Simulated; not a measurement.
**CsSi2N3: one candidate of a structure search**

Where does this trial cell of CsSi2N3 go when cell and atoms are let free?

Method: DFT PBE, scalar-relativistic, plane waves, PAW.

## Step 1: The starting structure

The structure is tetragonal, space group P4/mmm (No. 123). The conventional cell has a = 3.911 Å, b = 3.911 Å, c = 8.212 Å, α = 90.00°, β = 90.00°, γ = 90.00°. Cs (site symmetry 4/mmm) is surrounded by 6 N at 2.71 to 2.77 Å. Si (site symmetry 4/mmm) has 4 Si at 2.77 Å and 8 N at 3.10 Å as nearest neighbours. Si (site symmetry 4/mmm) is surrounded by 2 N at 1.40 Å. N (site symmetry 4mm) has 1 Si at 1.40 Å as nearest neighbours. N (site symmetry 4/mmm) is surrounded by 4 Cs at 2.77 Å.

Coordinates:

```
CELL_PARAMETERS angstrom
3.91077 0.00000 0.00000
0.00000 3.91077 0.00000
0.00000 0.00000 8.21167
ATOMIC_POSITIONS crystal
Cs 0.00000 0.00000 0.50000
Si 0.50000 0.50000 0.00000
Si 0.00000 0.00000 0.00000
N 0.00000 0.00000 0.17007
N 0.00000 0.00000 0.82993
N 0.50000 0.50000 0.50000
```

The cell is invented: random cell by space group and Wyckoff sites (P4/mmm, No. 123). Its size is a rough estimate.

## Step 2: A first look at the guess

Input file input.yaml:

```yaml
crystal:
  lattice:
    - [3.91076745, 0.0, 0.0]
    - [0.0, 3.91076745, 0.0]
    - [0.0, 0.0, 8.21167251]
  atoms:
    - { symbol: Cs, position: [0.0, 0.0, 0.5] }
    - { symbol: Si, position: [0.5, 0.5, 0.0] }
    - { symbol: Si, position: [0.0, 0.0, 0.0] }
    - { symbol: "N", position: [0.0, 0.0, 0.17006717] }
    - { symbol: "N", position: [0.0, 0.0, 0.82993283] }
    - { symbol: "N", position: [0.5, 0.5, 0.5] }
basis:
  ecutwfc: 420
kpoints:
  mp_grid: { grid: [4, 4, 2] }
hamiltonian:
  xc: pbe
scf:
  occupations: { method: gaussian, width: 0.1 }
  lower_state_search: "off"
output:
  forces: true
  stress: true
  eigenvalues: true
```

The run is started by

```sh
dft run input.yaml --threads 1 --pin off --max-ram 2560MiB --backend cpu --events-out ev --progress --plain --runs-dir out
```

Log (excerpt; [...] marks lines left out):

```text
[...]
SCF converged after 8 iterations
Free energy (F): -8080.575339 eV
[...]
E sigma→0 (E₀):  -8080.558534 eV
Entropy (-TS):   -0.033609 eV (-5.602 meV/atom)
Fermi energy:    3.501867 eV
[...]
--- Forces (eV/Å), atoms counted from 1 ---
  atom   1  Cs     0.00000000     0.00000000     0.00000000
  atom   2  Si    -0.00000000    -0.00000000     0.00000000
  atom   3  Si     0.00000000     0.00000000     0.00000000
  atom   4  N      0.00000000     0.00000000    16.22328999
  atom   5  N      0.00000000     0.00000000   -16.22328999
  atom   6  N      0.00000000     0.00000000     0.00000000
[...]
--- Stress (GPa, compression-positive) ---
       -5.266845       0.000000       0.000000
        0.000000      -5.266845       0.000000
        0.000000       0.000000      67.805443
  P = ⅓ Tr σ = 19.0906 GPa (190.906 kbar)
--- Band table (eV; the first three rows and the last of 12) ---
  k-point 0: bands = ["-16.1043", "-11.8428", "-10.1295", "-8.0088", "-3.6879", "-3.1252", "-2.7147", "-2.7147", "0.2813", "0.2813", "0.4659", "2.5058", "2.5058", "2.9288", "3.3641", "4.0015", "4.0015", "4.5245", "6.1172", "6.1172", "7.4100", "8.7018"]
[...]
```

Wall time 3.1 s (1 thread of Arm Neoverse V1, shared host); peak memory 0.36 GiB.

Read-out: pressure 19.1 GPa, largest force 16.22 eV/Å, gap on this mesh none (metal). A cheap, loose relaxation comes first.

## Step 3: Spin check on a coarse mesh

Edit input.yaml of step 2 so:

```diff
@@ -9,5 +9,5 @@
     - { symbol: Si, position: [0.0, 0.0, 0.0] }
-    - { symbol: "N", position: [0.0, 0.0, 0.17006717] }
-    - { symbol: "N", position: [0.0, 0.0, 0.82993283] }
-    - { symbol: "N", position: [0.5, 0.5, 0.5] }
+    - { symbol: "N", position: [0.0, 0.0, 0.17006717], spin: 1.0 }
+    - { symbol: "N", position: [0.0, 0.0, 0.82993283], spin: 1.0 }
+    - { symbol: "N", position: [0.5, 0.5, 0.5], spin: 1.0 }
 basis:
@@ -25 +25,4 @@
   eigenvalues: true
+  populations: true
+magnetization:
+  spin_polarized: true
```

The run is started by

```sh
dft run input.yaml --threads 1 --pin off --max-ram 2560MiB --backend cpu --events-out ev --progress --plain --runs-dir out
```

Log (excerpt; [...] marks lines left out):

```text
[...]
SCF converged after 17 iterations
an eigenvalue changed by more than its tolerance at an iteration that met the thresholds in force, so the SCF went on 1 time: the last check found none over its tolerance
Magnetization: 2.5687 μB (17.2843 up, 14.7157 down)
Absolute magnetization: 2.5928 μB (∫|ρ↑−ρ↓|, with the PAW one-centre terms)
[...]
        0.000000       0.000000      69.053715
  P = ⅓ Tr σ = 23.4597 GPa (234.597 kbar)
--- Band table (eV; the first three rows and the last of 24) ---
[... band rows left out ...]
[...]
--- Löwdin populations: 6 sites ---
  site symbol       q [e]    m [muB]
     0     Cs      8.0269     0.1385
     1     Si      3.5043    -0.0152
     2     Si      2.9502    -0.0001
     3      N      5.8655     0.0085
     4      N      5.8655     0.0085
     5      N      5.4147     2.4266
  spilling = 0.011651 (of n_electrons = 32.000000)
```

Run time: 12 s. Hardware: 1 thread of Arm Neoverse V1, shared host; peak memory 0.4 GiB.

Site by site:

```tsv
atom	moment in the atom's sphere (μB)	Löwdin electrons
Cs1	0.15	8.03
Si2	-0.01	3.50
Si3	0.00	2.95
N4	0.00	5.87
N5	0.00	5.87
N6	2.17	5.41
```

The Löwdin counts miss 0.37 of the 32 electrons, which the atomic orbitals do not span, so they are no charges.

The same cell is solved with trial moments on N. The largest site moment that stays is 2.17 μB and the cell's total 2.57 μB. The workflow keeps spin only above 0.25 μB on a site, so spin is kept from here on.

## Step 4: Coarse relaxation

Edit input.yaml of step 3 so:

```diff
@@ -28 +28,6 @@
   spin_polarized: true
+relax:
+  adjacent_minimum: "off"
+  f_tol: 0.04
+  max_steps: 70
+  cell: { stress_tol: 0.4 }
```

The run is started by

```sh
dft run input.yaml --threads 1 --pin off --max-ram 2560MiB --backend cpu --events-out ev --progress --plain --runs-dir out
```

Log:

```text
Warning: RAYON_NUM_THREADS=1 ignored (pool sized by the plan → 1); use --threads N
Engine: dft, aarch64-unknown-linux-gnu
Pseudopotentials: kind: paw
Pseudopotential: Cs, paw, valence charge 9, recommended cutoff 420 eV (normal), Cs.paw
Pseudopotential: Si, paw, valence charge 4, recommended cutoff 420 eV (normal), Si.paw
Pseudopotential: N, paw, valence charge 5, recommended cutoff 420 eV (normal), N.paw
Functional definition: PBE
  parameter kappa = 0.804
  parameter beta = 0.06672455060314922
  exchange = pbe_x(kappa = kappa, mu = beta*pi^2/3)
  correlation = pbe_c(beta = beta)
Crystal: 6 atoms, lattice volume = 125.590 Å³
Basis set: ecut = 420 eV, 2483 PW (Γ), exchange–correlation on 54×54×120 points (8 copies of the dense FFT grid, shifted against one another)
Bands: 24, of which v1, the nominal top of the filled ones, is band 16 counted from 1 (15 counted from 0)
Symmetry: 16 space group operations
Space group: P4/mmm (ITA 123), of the structure as read, at distance tolerance 5.0e-5 Å
Magnetic group: BNS 123.339 (UNI 999), of the structure as read, at distance tolerance 5.0e-5 Å
k-points: 12 of 32
Non-local potential: Cs, projectors of the file, l = 0: 3, l = 1: 2, l = 2: 2, l = 3: 2
Non-local potential: Si, projectors of the file, l = 0: 2, l = 1: 2, l = 2: 2
Non-local potential: N, projectors of the file, l = 0: 2, l = 1: 2, l = 2: 1
PAW form: soft (Blöchl's): semilocal exchange-correlation on the pseudo side does not see the compensation charge
PAW one-centre angular grid: Cs, 194 points (default); XC on 64 Gauss nodes
PAW one-centre angular grid: Si, 110 points (default); XC on 64 Gauss nodes
PAW one-centre angular grid: N, 110 points (default); XC on 64 Gauss nodes
Initial density: superposition of atomic densities (chi_scale 0.1, normalization cell, long waves kept (reshape's long-wave potential 0.21 eV rms))
Starting moments: Σ|m| = 3 μB on 3 of 6 sites
Initial wavefunctions: pseudopotential atomic-orbital guess
Functional: x = pbe(κ = 0.804, μ = 0.2195149727645171), c = pbe(β = 0.06672455060314922)
SCF iter   1: F=—  HF=-8086.979998 eV  |F-HF|=—  |Δ(HF+E_count)|=         —  Δρ=7.18e-2 (↑4.24e-2 ↓7.18e-2)  dr2=2.91e1  dr2_m=1.07e0  M=1.997 μB ∫|m|=2.375 μB  β_m=0.30  ethr=3.10e-3  ⟨swp⟩=7.4  Hψ=3355  notcnv=0
preconditioner: auto → none  [insulator: Δε(μ)=0.244 eV  Ē_g=10.609 eV  σ=0.100 eV  W_gap=0.88  n_scr=16 (ndim 8)  ℏωp=18.1 eV  f_vac=0.000  D(μ)=1.84/eV (n_scr^D=8)  ε∞_Penn≈3.9]
SCF iter   2: F=—  HF=-8084.438390 eV  |F-HF|=—  |Δ(HF+E_count)|=    2.54e0  Δρ=5.83e-2 (↑5.83e-2 ↓5.76e-2)  dr2=5.17e1  dr2_m=4.11e-1  M=1.751 μB ∫|m|=1.961 μB  β_m=0.30  ethr=3.10e-3  ⟨swp⟩=4.6  Hψ=1675  notcnv=0  defer=65
preconditioner: auto → Kerker (q_TF=auto, 2.172 Å⁻¹)  [metal: Δε(μ)=0.032 eV  Ē_g=9.383 eV  σ=0.100 eV  W_gap=0.18  n_scr=16 (ndim 8)  ℏωp=18.1 eV  f_vac=0.000  D(μ)=3.76/eV (n_scr^D=30)]
spin=Collinear: Kerker preconditioning applied to the charge; magnetization (m = ρ↑ − ρ↓) channel mixes plain (no charge-response kernel on spin).
SCF iter   3: F=—  HF=-8081.712258 eV  |F-HF|=—  |Δ(HF+E_count)|=    2.73e0  Δρ=3.26e-2 (↑3.26e-2 ↓2.64e-2)  dr2=3.39e0  dr2_m=5.93e-1  M=2.214 μB ∫|m|=2.538 μB  β_m=0.30  ethr=3.10e-3  ⟨swp⟩=3.2  Hψ=1373  notcnv=0  defer=49
SCF iter   4: F=—  HF=-8081.311331 eV  |F-HF|=—  |Δ(HF+E_count)|=   4.01e-1  Δρ=2.68e-2 (↑2.68e-2 ↓2.18e-2)  dr2=5.69e-1  dr2_m=5.29e-1  M=2.524 μB ∫|m|=2.746 μB  β_m=0.30  ethr=3.10e-3  ⟨swp⟩=3.0  Hψ=985  notcnv=0  defer=54
SCF iter   5: F=—  HF=-8081.302342 eV  |F-HF|=—  |Δ(HF+E_count)|=   8.99e-3  Δρ=1.89e-2 (↑1.29e-2 ↓1.89e-2)  dr2=1.72e-1  dr2_m=2.77e-1  M=2.527 μB ∫|m|=2.693 μB  β_m=0.30  ethr=1.78e-3  ⟨swp⟩=2.5  Hψ=1135  notcnv=0  defer=54
SCF iter   6: F=—  HF=-8081.381034 eV  |F-HF|=—  |Δ(HF+E_count)|=   7.87e-2  Δρ=1.44e-2 (↑1.44e-2 ↓1.36e-2)  dr2=9.62e-2  dr2_m=2.18e-1  M=2.622 μB ∫|m|=2.771 μB  β_m=0.30  ethr=5.36e-4  ⟨swp⟩=2.5  Hψ=949  notcnv=0  defer=52
SCF iter   7: F=—  HF=-8081.443080 eV  |F-HF|=—  |Δ(HF+E_count)|=   6.20e-2  Δρ=1.05e-2 (↑1.05e-2 ↓8.33e-3)  dr2=6.72e-2  dr2_m=9.81e-2  M=2.520 μB ∫|m|=2.661 μB  β_m=0.30  ethr=3.01e-4  ⟨swp⟩=2.2  Hψ=972  notcnv=0  defer=54
SCF iter   8: F=—  HF=-8081.464716 eV  |F-HF|=—  |Δ(HF+E_count)|=   2.16e-2  Δρ=7.87e-3 (↑7.87e-3 ↓7.22e-3)  dr2=8.68e-3  dr2_m=6.44e-2  M=2.554 μB ∫|m|=2.672 μB  β_m=0.30  ethr=2.10e-4  ⟨swp⟩=1.1  Hψ=703  notcnv=0  defer=56
Mixer restart at iter 8: flushing history
spin-set hold released at iteration 8 (site moments contracting): the magnetisation degrees of freedom join the quasi-Newton model from the next iteration; the mixer history was flushed
SCF iter   9: F=—  HF=-8081.484282 eV  |F-HF|=—  |Δ(HF+E_count)|=   1.96e-2  Δρ=6.85e-3 (↑5.76e-3 ↓6.85e-3)  dr2=8.10e-3  dr2_m=4.53e-2  M=2.594 μB ∫|m|=2.693 μB  β_m=0.65  ethr=2.71e-5  ⟨swp⟩=1.5  Hψ=570  notcnv=0  defer=56
SCF iter  10: F=—  HF=-8081.508630 eV  |F-HF|=—  |Δ(HF+E_count)|=   2.43e-2  Δρ=4.07e-3 (↑3.10e-3 ↓4.07e-3)  dr2=2.29e-2  dr2_m=1.42e-2  M=2.612 μB ∫|m|=2.686 μB  β_m=0.82  ethr=2.53e-5  ⟨swp⟩=2.4  Hψ=826  notcnv=0  defer=56
SCF iter  11: F=—  HF=-8081.514898 eV  |F-HF|=—  |Δ(HF+E_count)|=   6.27e-3  Δρ=1.11e-3 (↑5.53e-4 ↓1.11e-3)  dr2=1.42e-2  dr2_m=1.59e-4  M=2.599 μB ∫|m|=2.644 μB  β_m=0.77  ethr=2.53e-5  ⟨swp⟩=2.0  Hψ=952  notcnv=0  defer=56
SCF iter  12: F=—  HF=-8081.514244 eV  |F-HF|=—  |Δ(HF+E_count)|=   6.54e-4  Δρ=5.90e-4 (↑5.90e-4 ↓4.90e-4)  dr2=1.13e-3  dr2_m=1.15e-4  M=2.566 μB ∫|m|=2.604 μB  β_m=0.76  ethr=2.53e-5  ⟨swp⟩=1.5  Hψ=629  notcnv=0  defer=56
SCF iter  13: F=—  HF=-8081.514224 eV  |F-HF|=—  |Δ(HF+E_count)|=   1.96e-5  Δρ=2.30e-4 (↑1.28e-4 ↓2.30e-4)  dr2=1.44e-4  dr2_m=2.02e-5  M=2.568 μB ∫|m|=2.602 μB  β_m=0.88  ethr=3.53e-6  ⟨swp⟩=2.1  Hψ=821  notcnv=0  defer=56
SCF iter  14: F=—  HF=-8081.514294 eV  |F-HF|=—  |Δ(HF+E_count)|=   7.00e-5  Δρ=7.36e-5 (↑4.44e-5 ↓7.36e-5)  dr2=4.33e-5  dr2_m=1.89e-6  M=2.570 μB ∫|m|=2.597 μB  β_m=0.94  ethr=4.51e-7  ⟨swp⟩=2.2  Hψ=822  notcnv=0  defer=56
SCF iter  15: F=—  HF=-8081.514486 eV  |F-HF|=—  |Δ(HF+E_count)|=   1.91e-4  Δρ=1.17e-5 (↑1.17e-5 ↓1.03e-5)  dr2=5.22e-7  dr2_m=4.63e-8  M=2.568 μB ∫|m|=2.594 μB  β_m=0.97  ethr=1.35e-7  ⟨swp⟩=2.6  Hψ=878  notcnv=0  defer=56
iter 16 did not close the SCF: its close was put off until two iterations running show no level that it waits for move by more than its bar (scf_convergence_deferred on its scf_iter line)
SCF iter  16: F=-8081.514487 eV  HF=-8081.514487 eV  |F-HF|=1.00e-8  |Δ(HF+E_count)|=   8.24e-7  Δρ=3.11e-6 (↑2.64e-6 ↓3.11e-6)  dr2=5.09e-8  dr2_m=2.74e-9  M=2.569 μB ∫|m|=2.594 μB  β_m=0.98  ethr=3.13e-10  ⟨swp⟩=10.7  Hψ=3483  notcnv=0
iter 17 did not close the SCF: its close was put off until two iterations running show no level that it waits for move by more than its bar (scf_convergence_deferred on its scf_iter line)
SCF iter  17: F=-8081.514487 eV  HF=-8081.514487 eV  |F-HF|=3.15e-9  |Δ(HF+E_count)|=   3.14e-8  Δρ=7.55e-7 (↑7.27e-7 ↓7.55e-7)  dr2=4.52e-9  dr2_m=1.82e-10  M=2.569 μB ∫|m|=2.594 μB  β_m=0.99  ethr=1.59e-10  ⟨swp⟩=2.1  Hψ=1823  notcnv=0
SCF iter  18: F=-8081.514487 eV  HF=-8081.514487 eV  |F-HF|=2.67e-10  |Δ(HF+E_count)|=   4.20e-9  Δρ=2.23e-7 (↑2.08e-7 ↓2.23e-7)  dr2=4.88e-10  dr2_m=3.36e-12  M=2.569 μB ∫|m|=2.594 μB  ethr=1.41e-11  ⟨swp⟩=1.8  Hψ=1661  notcnv=0
SCF 1 converged in 18 iterations: F = -8081.514487 eV  dr2 = 4.88e-10
relax step   1: F+E_penalty+E_count = -8081.51448666 eV  Δ(F+E_penalty+E_count) = +0.000e0 eV  max|allowed force component| = 1.616e1 eV/Å  Δτ_max = 0.0000 Å  P = +23.460 GPa  Ω = 125.590 Å³  (18 SCF iters, dr2 threshold 1.00e-7 eV, accepted)
[... from here on, the SCF cycles and remarks between the steps are left out ...]
relax step   2: F+E_penalty+E_count = -8084.08753917 eV  Δ(F+E_penalty+E_count) = -2.573e0 eV  max|allowed force component| = 6.558e0 eV/Å  Δτ_max = 0.0329 Å  P = +10.254 GPa  Ω = 132.295 Å³  energy of the carried Pulay correction = -8.873e-3 eV  (10 SCF iters, dr2 threshold 6.00e-7 eV, accepted)
relax step   3: F+E_penalty+E_count = -8084.86904451 eV  Δ(F+E_penalty+E_count) = -7.815e-1 eV  max|allowed force component| = 2.153e0 eV/Å  Δτ_max = 0.0057 Å  P = +3.173 GPa  Ω = 139.225 Å³  energy of the carried Pulay correction = -1.757e-2 eV  (11 SCF iters, dr2 threshold 6.00e-7 eV, accepted)
relax step   4: F+E_penalty+E_count = -8084.98391962 eV  Δ(F+E_penalty+E_count) = -1.149e-1 eV  max|allowed force component| = 2.838e-1 eV/Å  Δτ_max = 0.0190 Å  P = +0.773 GPa  Ω = 140.663 Å³  energy of the carried Pulay correction = -1.932e-2 eV  (8 SCF iters, dr2 threshold 6.00e-7 eV, accepted)
relax step   5: F+E_penalty+E_count = -8084.99098003 eV  Δ(F+E_penalty+E_count) = -7.060e-3 eV  max|allowed force component| = 2.995e-2 eV/Å  Δτ_max = 0.0039 Å  P = +0.192 GPa  Ω = 141.841 Å³  energy of the carried Pulay correction = -2.074e-2 eV  (7 SCF iters, dr2 threshold 6.00e-7 eV, accepted)
relax step   6: F+E_penalty+E_count = -8084.99226704 eV  Δ(F+E_penalty+E_count) = -1.287e-3 eV  max|allowed force component| = 3.279e-2 eV/Å  Δτ_max = 0.0090 Å  P = +0.016 GPa  Ω = 142.513 Å³  energy of the carried Pulay correction = -2.154e-2 eV  (6 SCF iters, dr2 threshold 6.00e-7 eV, accepted)
relax step   7: F+E_penalty+E_count = -8085.05859074 eV  Δ(F+E_penalty+E_count) = -6.632e-2 eV  max|allowed force component| = 1.126e-2 eV/Å  Δτ_max = 0.0000 Å  P = +0.550 GPa  Ω = 142.513 Å³  stress off target by 1.16e0 GPa  SCF on the basis re-selected at this cell (its energy is not comparable with the rows above)  (7 SCF iters)
relax step   8: F+E_penalty+E_count = -8085.06345592 eV  Δ(F+E_penalty+E_count) = -4.865e-3 eV  max|allowed force component| = 9.905e-3 eV/Å  Δτ_max = 0.0150 Å  P = +0.101 GPa  Ω = 144.870 Å³  energy of the carried Pulay correction = -2.867e-3 eV  (7 SCF iters, dr2 threshold 6.00e-7 eV, accepted)
relax step   9: F+E_penalty+E_count = -8085.06614173 eV  Δ(F+E_penalty+E_count) = -2.686e-3 eV  max|allowed force component| = 1.045e-2 eV/Å  Δτ_max = 0.0000 Å  P = +0.105 GPa  Ω = 144.870 Å³  stress off target by 2.16e-1 GPa  SCF on the basis re-selected at this cell (its energy is not comparable with the rows above)  (5 SCF iters)
basis re-selected at this cell: Δ(F+E_penalty+E_count) = -2.686e-3 eV, ΔP = +0.004 GPa vs the last step (what re-selecting the basis moved, of the pressure what is left beyond the Pulay correction that the steps carried, after the strain that the cell walked since its last selection, with what the two solves' SCF thresholds leave and, on support functions, any second-order correction that the steps lacked; it is no measure of the basis error at this ecutwfc). This SCF's stress stands 2.16e-1 GPa from its target on what of the cell is left free (relax.cell.stress_tol is 4.00e-1 GPa) and its largest allowed force component is 1.05e-2 eV/Å (relax.f_tol is 4.00e-2 eV/Å): within both
SCF converged after 5 iterations
Magnetization: 2.4997 μB (17.2499 up, 14.7501 down)
Absolute magnetization: 2.5019 μB (∫|ρ↑−ρ↓|, with the PAW one-centre terms)
Spin contamination: 0.0494 ħ² per cell (⟨S²⟩ above its minimum at these occupations)
Per-site moments (μB) at R_I (Å): [(0.13478794855242032, 1.1468451661983967), (0.00016563071490690556, 1.1468451661983967), (0.00020945209572350944, 0.6714160346206869), (0.0037899975507326733, 0.6714160346206869), (0.003789997550732686, 0.6714160346206879), (2.1222883697977197, 1.1468451661983967)]
Free energy (F): -8085.066142 eV
Harris-Foulkes:  -8085.066142 eV  (|F-HF|=3.48e-9)
Internal energy: -8085.056025 eV  (E = F + TS)
E sigma→0 (E₀):  -8085.061083 eV
Entropy (-TS):   -0.010117 eV (-1.686 meV/atom)
Fermi energy:    2.920263 eV
--- Per-component energies (eV) ---
  E_band       = -120.595449
  E_kinetic    = 592.930225
  E_local      = -1218.513190  (includes V_loc(G=0)·N_el)
  E_nonlocal   = 224.137477
  E_hartree    = 399.552326
  E_xc         = -457.888094
  E_vxc        = -438.944329  (∫ρ·V_xc dr)
  E_paw        = -6470.478207  (= ΣΔE_a)
  E_vpaw       = -79.310983  (= ΣTr[D̂ρ^β])
  E_aug_tail   = 0.000273  (compensation charges beyond the density's cutoff)
  E_ewald      = -1154.796835
  E_smearing   = -0.010117  (= −TS)
  E_closure    = -0.000000  (closes the sum)
  Σ components = -8085.066142   (vs F -8085.066142, Δ=0.00e0)
--- Forces (eV/Å), atoms counted from 1 ---
  atom   1  Cs     0.00000000    -0.00000000     0.00000000
  atom   2  Si    -0.00000000     0.00000000     0.00000000
  atom   3  Si    -0.00000000     0.00000000     0.00000000
  atom   4  N      0.00000000     0.00000000    -0.01045224
  atom   5  N      0.00000000     0.00000000     0.01045224
  atom   6  N      0.00000000     0.00000000     0.00000000
  max |Σ_I F_I| component: 3.94e-31 eV/Å
--- Stress (GPa, compression-positive) ---
        0.049813       0.000000       0.000000
        0.000000       0.049813       0.000000
        0.000000       0.000000       0.215518
  P = ⅓ Tr σ = 0.1050 GPa (1.050 kbar)
--- Band table (eV; the first three rows and the last of 24) ---
  k-point 0 ↑: bands = ["-17.6009", "-11.5147", "-10.9506", "-10.3587", "-4.7650", "-4.4364", "-4.3164", "-4.3164", "-0.5942", "0.2255", "0.2255", "0.4082", "0.9922", "1.3945", "1.3945", "2.2110", "2.2110", "3.4065", "4.8824", "4.8824", "6.6702", "6.7097", "7.3142", "8.5088"]
  k-point 1 ↑: bands = ["-17.6009", "-11.5244", "-10.9510", "-10.3390", "-4.9774", "-4.3163", "-4.3163", "-4.2421", "-0.2345", "0.2209", "0.2209", "0.4305", "0.5267", "1.3934", "1.3934", "2.2270", "2.2270", "3.3621", "4.8665", "4.8665", "6.7262", "6.9014", "7.2878", "9.0659"]
  k-point 2 ↑: bands = ["-17.4898", "-11.4000", "-11.2513", "-10.3173", "-4.7875", "-4.3040", "-4.1689", "-4.0542", "-1.6088", "0.2170", "0.5543", "0.6829", "0.7117", "1.0226", "1.0241", "1.3515", "2.2735", "3.4463", "4.4247", "4.4641", "6.9213", "8.2579", "8.5149", "8.7799"]
  k-point 11 ↓: bands = ["-17.1104", "-11.1339", "-10.1806", "-7.9030", "-5.1477", "-5.1477", "-4.0255", "-3.4666", "-1.6793", "-1.6793", "-1.0432", "0.7293", "1.5421", "1.5421", "3.8392", "3.9399", "4.0979", "4.0979", "4.6268", "4.6268", "5.7833", "8.7518", "8.7518", "11.5338"]
--- Relaxed structure (7 steps of the walk, 7 accepted, 2 SCFs on fresh bases) ---
  F+E_penalty+E_count = -8085.06614173 eV   max|allowed force component| = 1.045e-2 eV/Å   (the final SCF, on the basis selected at the relaxed cell)
  cell:  # Å, volume = 144.8704 Å³
    - [3.931839970860119, -2.256014404802125e-34, 0.0]
    - [-2.256014404802125e-34, 3.931839970860119, 0.0]
    - [0.0, 0.0, 9.371043522633196]
  atoms:
    - { symbol: Cs, position: [3.909630326176897e-35, 4.969571876127575e-37, 0.4999999999999999] }
    - { symbol: Si, position: [0.49999999999999994, 0.49999999999999994, 7.041697753469416e-20] }
    - { symbol: Si, position: [1.0550320938633741e-36, -1.210331214992361e-35, 7.041697753469416e-20] }
    - { symbol: N, position: [-4.7819104220149346e-35, 1.860383278143887e-35, 0.17369199401463503] }
    - { symbol: N, position: [-6.213868511805565e-35, -5.971501689862973e-36, 0.8263080059853647] }
    - { symbol: N, position: [0.49999999999999994, 0.49999999999999994, 0.4999999999999999] }
--- Löwdin populations: 6 sites ---
  site symbol       q [e]    m [muB]
     0     Cs      8.0443     0.1198
     1     Si      3.5948    -0.0019
     2     Si      3.1522     0.0003
     3      N      5.6956     0.0046
     4      N      5.6956     0.0046
     5      N      5.4709     2.3735
  spilling = 0.010832 (of n_electrons = 32.000000)
```

Run time: 66 s. Hardware: 1 thread of Arm Neoverse V1, shared host; peak memory 0.42 GiB.

Step by step:

```csv
step,energy from step 1 (eV/cell),largest force component (eV/Å),pressure (GPa),volume (Å³)
1,0.0000,16.1578,23.46,125.59
2,-2.5731,6.5578,10.25,132.30
3,-3.3546,2.1529,3.17,139.23
4,-3.4694,0.2838,0.77,140.66
5,-3.4765,0.0300,0.19,141.84
6,-3.4778,0.0328,0.02,142.51
7,-3.5441,0.0113,0.55,142.51
8,-3.5490,0.0099,0.10,144.87
9,-3.5517,0.0105,0.11,144.87
```

Step 1 is the start. Steps 7, 9 each repeat the geometry before them on a plane-wave basis chosen anew, so the energy can jump there without any move.

|  | before | after | change |
| --- | --- | --- | --- |
| a (Å) | 3.911 | 3.932 | +0.5 % |
| b (Å) | 3.911 | 3.932 | +0.5 % |
| c (Å) | 8.212 | 9.371 | +14.1 % |
| volume (Å³/atom) | 20.93 | 24.15 | +15.4 % |
| shortest distance (Å) | 1.397 | 1.628 | +16.6 % |
| space group (0.01 Å) | P4/mmm | P4/mmm | same |

Forces and stress were held to the start's 16 operations: a distortion of lower symmetry was not tested.

Site by site:

```tsv
atom	moment in the atom's sphere (μB)	Löwdin electrons
Cs1	0.13	8.04
Si2	0.00	3.59
Si3	0.00	3.15
N4	0.00	5.70
N5	0.00	5.70
N6	2.12	5.47
```

The Löwdin counts miss 0.35 of the 32 electrons, which the atomic orbitals do not span, so they are no charges.

(Part 1 of 3 ends here.)
